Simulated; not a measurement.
# Cr2B: the cost of one run

Computed with an electronic-structure code (DFT PBE, scalar-relativistic, plane waves, PAW, unless a step's input says otherwise).

## 1. The structure to begin with

It takes space group I4/mcm (No. 140, tetragonal). Conventional cell: a = 5.185 Å, b = 5.185 Å, c = 4.316 Å, α = 90.00°, β = 90.00°, γ = 90.00°. Cr (site symmetry m2m) is surrounded by 4 B at 2.21 Å and 3 Cr at 2.45 to 2.48 Å. B (site symmetry 422) is surrounded by 2 B at 2.16 Å and 8 Cr at 2.21 Å.

Coordinates:

```
CELL_PARAMETERS angstrom
-2.59250 2.59250 2.15800
2.59250 -2.59250 2.15800
2.59250 2.59250 -2.15800
ATOMIC_POSITIONS crystal
Cr 0.66700 0.16700 0.83400
Cr 0.16700 0.33300 0.50000
Cr 0.33300 0.83300 0.16600
Cr 0.83300 0.66700 0.50000
B 0.25000 0.25000 0.00000
B 0.75000 0.75000 0.00000
```

The structure comes from the Crystallography Open Database.

## 2. Self-consistent density

The input, input.yaml:

```yaml
crystal:
  lattice:
    - [-2.5925, 2.5925, 2.158]
    - [2.5925, -2.5925, 2.158]
    - [2.5925, 2.5925, -2.158]
  atoms:
    - { symbol: Cr, position: [0.667, 0.167, 0.834], spin: 3.0 }
    - { symbol: Cr, position: [0.167, 0.333, 0.5], spin: 3.0 }
    - { symbol: Cr, position: [0.333, 0.833, 0.166], spin: 3.0 }
    - { symbol: Cr, position: [0.833, 0.667, 0.5], spin: 3.0 }
    - { symbol: B, position: [0.25, 0.25, 0.0] }
    - { symbol: B, position: [0.75, 0.75, 0.0] }
magnetization:
  spin_polarized: true
basis:
  ecutwfc: 420
  fft_grid_basis: typed
kpoints:
  mp_grid: { grid: [10, 10, 10] }
hamiltonian:
  xc: pbe
  pseudopotentials: { kind: paw }
scf:
  occupations: { method: gaussian, width: 0.05 }
output:
  forces: true
  stress: true
  eigenvalues: true
  bader: true
  write_density: true
  volumetric_format: npy
  populations: true
  elf: true
```

Command:

```sh
$ dft run input.yaml --threads 2 --pin off --max-ram 4096MiB --backend cpu --events-out ev --progress --plain --runs-dir out
```

What time and memory should one allow on 2 threads of Arm Neoverse N1, shared host?

About 87 s, with a peak of 0.67 GiB.
